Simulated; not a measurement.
# MnPt3: the cost of one run

Computed with an electronic-structure code (DFT PBE, scalar-relativistic, plane waves, PAW, unless a step's input says otherwise).

## Step 1: The system as given

Symmetry: Pm-3m, No. 221, cubic system. Conventional cell: a = 3.900 Å, b = 3.900 Å, c = 3.900 Å, α = 90.00°, β = 90.00°, γ = 90.00°. Mn (site symmetry m-3m) is surrounded by 12 Pt at 2.76 Å. Around Pt (site symmetry 4/mmm) lie 4 Mn at 2.76 Å and 8 Pt at 2.76 Å.

Coordinates:

```cif
data_structure
_symmetry_space_group_name_H-M 'Pm-3m'
_symmetry_Int_Tables_number 221
_cell_length_a 3.9000
_cell_length_b 3.9000
_cell_length_c 3.9000
_cell_angle_alpha 90.000
_cell_angle_beta 90.000
_cell_angle_gamma 90.000
_cell_volume 59.32
loop_
_atom_site_label
_atom_site_type_symbol
_atom_site_symmetry_multiplicity
_atom_site_Wyckoff_symbol
_atom_site_fract_x
_atom_site_fract_y
_atom_site_fract_z
_atom_site_occupancy
Mn1 Mn 1 a 0.00000 0.00000 0.00000 1
Pt1 Pt 3 c 0.00000 0.50000 0.50000 1
```

Starting moments: Mn 3.50 μB.

## Step 2: First run, at the start cell

input.yaml reads:

```yaml
crystal:
  lattice:
    - [3.9, 0.0, 0.0]
    - [0.0, 3.9, 0.0]
    - [0.0, 0.0, 3.9]
  atoms:
    - { symbol: Mn, position: [0.0, 0.0, 0.0], spin: 3.5 }
    - { symbol: Pt, position: [0.0, 0.5, 0.5] }
    - { symbol: Pt, position: [0.5, 0.0, 0.5] }
    - { symbol: Pt, position: [0.5, 0.5, 0.0] }
basis:
  ecutwfc: 420
  ecutrho_ratio: 4
kpoints:
  mp_grid: { grid: [10, 10, 10] }
hamiltonian:
  xc: pbe
scf:
  occupations: { method: gaussian, width: 0.05 }
output:
  forces: true
  stress: true
  eigenvalues: true
  populations: true
magnetization:
  spin_polarized: true
```

Run with:

```sh
$ dft run input.yaml --threads 4 --pin off --max-ram 10240MiB --backend cpu --events-out ev --progress --plain --runs-dir out
```

**Question.** How long does this run take on 4 threads of AMD EPYC (Zen 3), shared host, and how much memory does it need?

About 29 s, with a peak of 0.56 GiB.
